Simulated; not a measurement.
# Y3Te: a trial structure relaxed

Where does Y3Te go from the start given, Cu3Au (L1_2) type (Pm-3m, No. 221)?

Computed with an electronic-structure code (DFT PBE, scalar-relativistic, plane waves, PAW, unless a step's input says otherwise).

### 1 The starting structure

Symmetry: Pm-3m, No. 221, cubic system. The conventional cell has a = 4.798 Å, b = 4.798 Å, c = 4.798 Å, α = 90.00°, β = 90.00°, γ = 90.00°. Y (site symmetry 4/mmm) is surrounded by 8 Y at 3.39 Å and 4 Te at 3.39 Å. Te (site symmetry m-3m) has 12 Y at 3.39 Å as nearest neighbours.

Structure file:

```cif
data_structure
_symmetry_space_group_name_H-M 'Pm-3m'
_symmetry_Int_Tables_number 221
_cell_length_a 4.7983
_cell_length_b 4.7983
_cell_length_c 4.7983
_cell_angle_alpha 90.000
_cell_angle_beta 90.000
_cell_angle_gamma 90.000
_cell_volume 110.48
loop_
_atom_site_label
_atom_site_type_symbol
_atom_site_symmetry_multiplicity
_atom_site_Wyckoff_symbol
_atom_site_fract_x
_atom_site_fract_y
_atom_site_fract_z
_atom_site_occupancy
Y1 Y 3 c 0.00000 0.50000 0.50000 1
Te1 Te 1 a 0.00000 0.00000 0.00000 1
```

### 2 A first look at the start

Input file input.yaml:

```yaml
crystal:
  lattice:
    - [4.7983356774, 0.0, 0.0]
    - [0.0, 4.7983356774, 0.0]
    - [0.0, 0.0, 4.7983356774]
  atoms:
    - { symbol: "Y", position: [0.0, 0.5, 0.5] }
    - { symbol: "Y", position: [0.5, 0.0, 0.5] }
    - { symbol: "Y", position: [0.5, 0.5, 0.0] }
    - { symbol: Te, position: [0.0, 0.0, 0.0] }
basis:
  ecutwfc: 420
kpoints:
  mp_grid: { grid: [4, 4, 4] }
hamiltonian:
  xc: pbe
scf:
  occupations: { method: gaussian, width: 0.1 }
  lower_state_search: "off"
output:
  forces: true
  stress: true
  eigenvalues: true
```

Started as:

```
dft run input.yaml --threads 1 --pin off --max-ram 2560MiB --backend cpu --events-out ev --progress --plain --runs-dir out
```

The log of the run (excerpt; [...] marks lines left out):

```text
Warning: RAYON_NUM_THREADS=1 ignored (pool sized by the plan → 1); use --threads N
[...]
Pseudopotentials: kind: paw
Pseudopotential: Y, paw, valence charge 11, recommended cutoff 420 eV (normal), Y.paw
Pseudopotential: Te, paw, valence charge 16, recommended cutoff 420 eV (normal), Te.paw
Functional definition: PBE
[...]
Crystal: 4 atoms, lattice volume = 110.477 Å³
Basis set: ecut = 420 eV, 2109 PW (Γ), exchange–correlation on 72×72×72 points (8 copies of the dense FFT grid, shifted against one another)
Bands: 30, of which v1, the nominal top of the filled ones, is band 25 counted from 1 (24 counted from 0)
Symmetry: 48 space group operations
Space group: Pm-3m (ITA 221), of the structure as read, at distance tolerance 4.8e-5 Å
k-points: 10 of 64
[...]
SCF iter   1: F=—  HF=-18527.600382 eV  |F-HF|=—  |Δ(HF+E_count)|=         —  Δρ=5.01e-3  dr2=5.10e-2  ethr=1.77e-3  ⟨swp⟩=6.0  Hψ=1222  notcnv=0
[...]
SCF iter   6: F=-18527.588070 eV  HF=-18527.588070 eV  |F-HF|=8.69e-9  |Δ(HF+E_count)|=   1.06e-7  Δρ=5.98e-6  dr2=4.10e-8  ethr=2.04e-10  ⟨swp⟩=9.5  Hψ=1400  notcnv=0
[...]
SCF converged after 6 iterations
Free energy (F): -18527.588070 eV
[...]
E sigma→0 (E₀):  -18527.575501 eV
Entropy (-TS):   -0.025139 eV (-6.285 meV/atom)
Fermi energy:    12.108265 eV
[...]
--- Forces (eV/Å), atoms counted from 1 ---
  atom   1  Y      0.00000000     0.00000000     0.00000000
  atom   2  Y      0.00000000    -0.00000000     0.00000000
  atom   3  Y      0.00000000    -0.00000000    -0.00000000
  atom   4  Te     0.00000000     0.00000000    -0.00000000
[...]
--- Stress (GPa, compression-positive) ---
        0.241347       0.000000       0.000000
        0.000000       0.241347      -0.000000
        0.000000      -0.000000       0.241347
  P = ⅓ Tr σ = 0.2413 GPa (2.413 kbar)
--- Band table (eV; the first three rows and the last of 10) ---
[...]
```

Run time: 2.2 s. Hardware: 1 thread of Arm Neoverse V1, shared host; peak memory 0.35 GiB.

From the probe: pressure 0.2 GPa, largest force 0.00 eV/Å, gap on this mesh none (metal). By this gap the next run takes a mesh of 10×10×10.

### 3 Full relaxation

Edit input.yaml of step 2 so:

```diff
@@ -13,3 +13,3 @@
 kpoints:
-  mp_grid: { grid: [4, 4, 4] }
+  mp_grid: { grid: [10, 10, 10] }
 hamiltonian:
@@ -18,3 +18,2 @@
   occupations: { method: gaussian, width: 0.1 }
-  lower_state_search: "off"
 output:
@@ -23 +22,6 @@
   eigenvalues: true
+relax:
+  adjacent_minimum: "off"
+  f_tol: 0.01
+  max_steps: 80
+  cell: { stress_tol: 0.05 }
```

Started as:

```
dft run input.yaml --threads 1 --pin off --max-ram 2560MiB --backend cpu --events-out ev --progress --plain --runs-dir out
```

The log of the run (excerpt; [...] marks lines left out):

```text
Warning: RAYON_NUM_THREADS=1 ignored (pool sized by the plan → 1); use --threads N
[...]
[... 4 set-up lines as earlier in the session ...]
[...]
Crystal: 4 atoms, lattice volume = 110.477 Å³
Basis set: ecut = 420 eV, 2109 PW (Γ), exchange–correlation on 72×72×72 points (8 copies of the dense FFT grid, shifted against one another)
Bands: 30, of which v1, the nominal top of the filled ones, is band 25 counted from 1 (24 counted from 0)
[... 2 set-up lines as earlier in the session ...]
k-points: 56 of 1000
[...]
SCF iter   1: F=—  HF=-18527.623908 eV  |F-HF|=—  |Δ(HF+E_count)|=         —  Δρ=3.64e-3  dr2=2.59e-2  ethr=1.77e-3  ⟨swp⟩=6.0  Hψ=6922  notcnv=0
[...]
  atom   4  Te    -0.00000000     0.00000000    -0.00000000
[...]
--- Stress (GPa, compression-positive) ---
       -0.000857      -0.000000       0.000000
       -0.000000      -0.000857       0.000000
        0.000000       0.000000      -0.000857
  P = ⅓ Tr σ = -0.0009 GPa (-0.009 kbar)
--- Band table (eV; the first three rows and the last of 56) ---
[...]
--- Relaxed structure (3 steps of the walk, 3 accepted, 1 SCFs on fresh bases) ---
  F+E_penalty+E_count = -18527.61642204 eV   max|allowed force component| = 5.686e-30 eV/Å   (the final SCF, on the basis selected at the relaxed cell)
  cell:  # Å, volume = 111.0671 Å³
    - [4.806864050975974, 4.333342374871281e-34, -3.209883240645393e-35]
    - [5.617295671129438e-34, 4.806864050975974, 0.0]
    - [-3.209883240645393e-35, 0.0, 4.806864050975974]
  atoms:
    - { symbol: Y, position: [6.689576254047897e-36, 0.5, 0.5] }
    - { symbol: Y, position: [0.5, -7.3167240270591014e-37, 0.5] }
    - { symbol: Y, position: [0.5, 0.5, -1.0452462897319691e-37] }
    - { symbol: Te, position: [-1.6723940636557586e-36, -7.316724028427993e-37, -5.226231448416482e-37] }
```

It took 43 s on 1 thread of Arm Neoverse V1, shared host; peak memory 0.46 GiB.

Step by step:

| step | energy from step 1 (eV/cell) | largest force component (eV/Å) | pressure (GPa) | volume (Å³) |
| --- | --- | --- | --- | --- |
| 1 | 0.0000 | 0.0000 | 0.25 | 110.48 |
| 2 | -0.0004 | 0.0000 | -0.06 | 111.20 |
| 3 | -0.0004 | 0.0000 | 0.00 | 111.07 |
| 4 | -0.0005 | 0.0000 | 0.00 | 111.07 |

Step 1 is the start. Step 4 repeats the geometry before it on a plane-wave basis chosen anew for that cell, so its energy need not be comparable with the rows above.

|  | before | after | change |
| --- | --- | --- | --- |
| a (Å) | 4.798 | 4.807 | +0.2 % |
| b (Å) | 4.798 | 4.807 | +0.2 % |
| c (Å) | 4.798 | 4.807 | +0.2 % |
| volume (Å³/atom) | 27.62 | 27.77 | +0.5 % |
| shortest distance (Å) | 3.393 | 3.399 | +0.2 % |
| space group (0.01 Å) | Pm-3m | Pm-3m | same |

Forces and stress were held to the start's 48 operations: a distortion of lower symmetry was not tested.

### 4 Variant: occupations.method tetrahedron_uncorrected, dr2_threshold 1.0e-06, width left out

Input file input.yaml:

```yaml
crystal:
  lattice:
    - [4.806864051, 0.0, 0.0]
    - [0.0, 4.806864051, 0.0]
    - [0.0, 0.0, 4.806864051]
  atoms:
    - { symbol: "Y", position: [0.0, 0.5, 0.5] }
    - { symbol: "Y", position: [0.5, 0.0, 0.5] }
    - { symbol: "Y", position: [0.5, 0.5, 0.0] }
    - { symbol: Te, position: [0.0, 0.0, 0.0] }
basis:
  ecutwfc: 420
kpoints:
  mp_grid: { grid: [10, 10, 10] }
hamiltonian:
  xc: pbe
scf:
  occupations: { method: tetrahedron_uncorrected }
  convergence: { dr2_threshold: 1.0e-06 }
output:
  forces: true
  eigenvalues: true
  stress: true
```

Started as:

```
dft run input.yaml --threads 1 --pin off --max-ram 2560MiB --backend cpu --events-out ev --progress --plain --runs-dir out
```

The log of the run (excerpt; [...] marks lines left out):

```text
Warning: scf.convergence.dr2_threshold = 1e-6 eV is looser than this run's default, which is 1e-7 eV or tighter. The error in the forces grows as the threshold's square root, so leave the key out unless less accurate forces are enough
Warning: output.stress: scf.convergence.dr2_threshold = 1e-6 eV is looser than the 4e-10 eV advised for a printed stress (1e-10 eV for each atom of the cell: 4). What an SCF threshold leaves in a stress goes as its square root, and in the free energy as the threshold itself, and one [...]
Warning: RAYON_NUM_THREADS=1 ignored (pool sized by the plan → 1); use --threads N
[...]
[... 4 set-up lines as earlier in the session ...]
[...]
Crystal: 4 atoms, lattice volume = 111.067 Å³
Basis set: ecut = 420 eV, 2109 PW (Γ), exchange–correlation on 72×72×72 points (8 copies of the dense FFT grid, shifted against one another)
Bands: 30, of which v1, the nominal top of the filled ones, is band 25 counted from 1 (24 counted from 0)
[... 2 set-up lines as earlier in the session ...]
k-points: 56 of 1000
[...]
SCF iter   1: F=—  HF=-18527.580459 eV  |F-HF|=—  |Δ(HF+E_count)|=         —  Δρ=3.64e-3  dr2=2.52e-2  ethr=1.77e-3  ⟨swp⟩=6.8  Hψ=7219  notcnv=0
[...]
SCF iter   6: F=-18527.572485 eV  HF=-18527.572485 eV  |F-HF|=5.97e-10  |Δ(HF+E_count)|=   4.39e-7  Δρ=1.12e-5  dr2=1.16e-7  ethr=2.04e-9  ⟨swp⟩=4.7  Hψ=6989  notcnv=0
[...]
SCF converged after 6 iterations
Free energy (F): -18527.572485 eV
[...]
E sigma→0 (E₀):  -18527.572485 eV
Entropy (-TS):   -0.000209 eV (-0.052 meV/atom)
Fermi energy:    12.048870 eV
[...]
--- Forces (eV/Å), atoms counted from 1 ---
  atom   1  Y      0.00000000     0.00000000     0.00000000
  atom   2  Y      0.00000000    -0.00000000     0.00000000
  atom   3  Y      0.00000000    -0.00000000     0.00000000
  atom   4  Te    -0.00000000    -0.00000000    -0.00000000
[...]
--- Stress (GPa, compression-positive) ---
        0.008906      -0.000000      -0.000000
        0.000000       0.008906       0.000000
        0.000000       0.000000       0.008906
  P = ⅓ Tr σ = 0.0089 GPa (0.089 kbar)
--- Band table (eV; the first three rows and the last of 56) ---
[...]
```

It took 10 s on 1 thread of Arm Neoverse V1, shared host; peak memory 0.43 GiB.

| run | ending | energy change | pressure (GPa) | gap (eV) | force (eV/Å) | cycles | time |
| --- | --- | --- | --- | --- | --- | --- | --- |
| step 3 | converged | 0 | 0.0 | 0.00 | 0.00 | - | 43 s |
| variant | converged | +7.2 meV/atom (σ→0) | 0.0 | 0.00 | 0.00 | 6 | 10 s |

Changing the smearing and convergence setting moves the energy by +7.2 meV/atom (σ→0 values).

### 5 Results

Formation energies count from the elements, computed with the same settings in runs not shown here.

```
                          quantity                                                                      value
                              cell  a = 4.807 Å, b = 4.807 Å, c = 4.807 Å, α = 90.00°, β = 90.00°, γ = 90.00°
                       space group                                                            Pm-3m (No. 221)
                            volume                                                              27.77 Å³/atom
                   gap on the mesh                                                               none (metal)
formation energy from the elements                                                             -0.409 eV/atom
```

The space group stayed Pm-3m, and from the first guess the volume went from 27.62 to 27.77 Å³/atom. With -0.41 eV/atom it lies under the elements, which doesn't yet make it stable against other compounds of them. Spin-orbit coupling is left out for Te.
